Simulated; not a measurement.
# SiGeH6SO: geometry optimisation

The runs use an electronic-structure code; RKS r2SCAN0-D4/def2-SVP.

## (1) The system as given

SMILES `[OH][GeH]([SiH3])[SH]`, 10 atoms, charge 0, spin multiplicity 1.

Atoms are counted from 1 here; the program's logs count them from 0.

Bond lengths: O1–Ge2 1.808 Å, O1–H5 0.976 Å, Ge2–Si3 2.400 Å, Ge2–S4 2.260 Å, Ge2–H6 1.547 Å, Si3–H7 1.507 Å, Si3–H8 1.504 Å, Si3–H9 1.504 Å, S4–H10 1.363 Å. Angles: Ge2–O1–H5 110.8°, O1–Ge2–Si3 111.9°, O1–Ge2–S4 112.7°, O1–Ge2–H6 102.5°, Si3–Ge2–S4 107.2°, Si3–Ge2–H6 116.8°, S4–Ge2–H6 105.8°, Ge2–Si3–H7 107.5°, Ge2–Si3–H8 109.8°, Ge2–Si3–H9 111.7°, H7–Si3–H8 109.0°, H7–Si3–H9 109.0°, H8–Si3–H9 109.8°, Ge2–S4–H10 93.9°.

Coordinates:

```
atom     x (Å)     y (Å)     z (Å)
  O1  -0.99562   1.83931  -0.81972
 Ge2  -0.70801   0.55123   0.41644
 Si3   1.49568  -0.38328   0.23745
  S4  -2.17484  -1.15999   0.24827
  H5  -0.92297   1.47534  -1.72205
  H6  -1.05501   1.27376   1.73964
  H7   1.55740  -1.15049  -1.05784
  H8   1.74162  -1.33120   1.37891
  H9   2.55443   0.68490   0.22519
 H10  -1.40959  -1.85088  -0.64320
```

## (2) Relaxation

input.yaml

```yaml
crystal:
  periodic: [false, false, false]
  atoms:
    - { symbol: O, position_ang: [-0.99562, 1.839309, -0.819722] }
    - { symbol: Ge, position_ang: [-0.708007, 0.551233, 0.416439] }
    - { symbol: Si, position_ang: [1.495685, -0.383282, 0.237453] }
    - { symbol: S, position_ang: [-2.174839, -1.159985, 0.248272] }
    - { symbol: H, position_ang: [-0.922968, 1.475336, -1.722051] }
    - { symbol: H, position_ang: [-1.055012, 1.27376, 1.739641] }
    - { symbol: H, position_ang: [1.557398, -1.150492, -1.057837] }
    - { symbol: H, position_ang: [1.741625, -1.331203, 1.37891] }
    - { symbol: H, position_ang: [2.554427, 0.684903, 0.225194] }
    - { symbol: H, position_ang: [-1.409588, -1.850879, -0.6432] }
basis:
  gaussian: { orbitals: def2-SVP }
hamiltonian:
  xc: { name: r2SCAN0 }
  dispersion: d4
output:
  forces: true
relax:
  f_tol: 0.003
  max_steps: 120
```

Command:

```bash
dft run input.yaml --threads 1 --pin off --max-ram 2560MiB --backend cpu --events-out ev --progress --plain --runs-dir out
```

**Question.** How long does this run take on 1 thread of Arm Neoverse V2, shared host, and how much memory does it need?

About 1.7 min, with a peak of 0.29 GiB.
